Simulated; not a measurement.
# K4Cl3: one candidate of a structure search, part 4 of 4

Where does this trial cell of K4Cl3 go when cell and atoms are let free?

DFT PBE, scalar-relativistic, plane waves, PAW.

## 5. Relaxation repeated from the relaxed cell

input.yaml

```yaml
crystal:
  lattice:
    - [8.2770440716, 0.0, 0.0]
    - [0.0, 8.2770440716, 0.0]
    - [0.0, 0.0, 10.6472087896]
  atoms:
    - { symbol: K, position: [0.0, 0.5, 0.7479813191] }
    - { symbol: K, position: [0.5, 0.0, 0.7479813191] }
    - { symbol: K, position: [0.0, 0.5, 0.2520186809] }
    - { symbol: K, position: [0.5, 0.0, 0.2520186809] }
    - { symbol: Cl, position: [0.5, 0.0, 0.0] }
    - { symbol: Cl, position: [0.0, 0.5, 0.0] }
    - { symbol: Cl, position: [0.5, 0.5, 0.0] }
basis:
  ecutwfc: 420
kpoints:
  mp_grid: { grid: [6, 6, 4] }
hamiltonian:
  xc: pbe
scf:
  occupations: { method: gaussian, width: 0.1 }
output:
  forces: true
  stress: true
  eigenvalues: true
relax:
  adjacent_minimum: "off"
  f_tol: 0.01
  max_steps: 80
  cell: { stress_tol: 0.05 }
```

Run with:

```bash
$ dft run input.yaml --threads 1 --pin off --max-ram 2560MiB --backend cpu --events-out ev --progress --plain --runs-dir out
```

Output, shortened:

```text
Warning: RAYON_NUM_THREADS=1 ignored (pool sized by the plan → 1); use --threads N
[...]
Pseudopotentials: kind: paw
Pseudopotential: K, paw, valence charge 9, recommended cutoff 420 eV (normal), K.paw
Pseudopotential: Cl, paw, valence charge 7, recommended cutoff 420 eV (normal), Cl.paw
Functional definition: PBE
[...]
Crystal: 7 atoms, lattice volume = 729.435 Å³
[...]
  cell:  # Å, volume = 729.4345 Å³
    - [8.2770440716, 0.0, 0.0]
    - [0.0, 8.2770440716, 0.0]
    - [0.0, 0.0, 10.6472087896]
  atoms:
    - { symbol: K, position: [0.0, 0.5, 0.7479813191] }
    - { symbol: K, position: [0.5, 0.0, 0.7479813191] }
    - { symbol: K, position: [0.0, 0.5, 0.2520186809] }
    - { symbol: K, position: [0.5, 0.0, 0.2520186809] }
    - { symbol: Cl, position: [0.5, 0.0, 0.0] }
    - { symbol: Cl, position: [0.0, 0.5, 0.0] }
    - { symbol: Cl, position: [0.5, 0.5, 0.0] }
```

It took 1.7 min on 1 thread of Intel Xeon Platinum 8259CL at 2.50GHz (Skylake/Cascade Lake), shared host; peak memory 1.1 GiB.

The steps of the relaxation:

| step | energy from step 1 (eV/cell) | largest force component (eV/Å) | pressure (GPa) | volume (Å³) |
| --- | --- | --- | --- | --- |
| 1 | 0.0000 | 0.0009 | 0.00 | 729.43 |
| 2 | 0.0000 | 0.0009 | 0.00 | 729.43 |

Step 1 is the start. Step 2 repeats the geometry before it on a plane-wave basis chosen anew for that cell, so its energy need not be comparable with the rows above.

|  | before | after | change |
| --- | --- | --- | --- |
| a (Å) | 8.277 | 8.277 | 0.0 % |
| b (Å) | 8.277 | 8.277 | 0.0 % |
| c (Å) | 10.647 | 10.647 | 0.0 % |
| volume (Å³/atom) | 104.20 | 104.20 | 0.0 % |
| shortest distance (Å) | 2.683 | 2.683 | 0.0 % |
| space group (0.01 Å) | P4/mmm | P4/mmm | same |

Forces and stress were held to the start's 16 operations: a distortion of lower symmetry was not tested.

## 6. Summary of results

What follows sums up all 4 parts. Changes of volume or cell count from the first structure of part 1.

```
                                                              quantity                                                                       value
                                symmetry at the end (tolerance 0.05 Å)                                                space group P4/mmm (No. 123)
                                                     conventional cell  a = 8.277 Å, b = 8.277 Å, c = 10.647 Å, α = 90.00°, β = 90.00°, γ = 90.00°
                                                                volume                                                              104.20 Å³/atom
energy over the elements (uncorrected; H, N, O, F and Cl as molecules)                                                               -0.88 eV/atom
                                                       gap on the mesh                                                                none (metal)
```

In words: The space group P4/mmm (No. 123) is kept, and the volume per atom grows by 178.2 % from the first guess. A negative formation energy is needed for stability but isn't enough; other structures and compounds were not set against it here. No finished test with a distortion of lower symmetry is shown, so the end may be a saddle point. The final runs have no spin polarisation, so a magnetic state may lie lower.
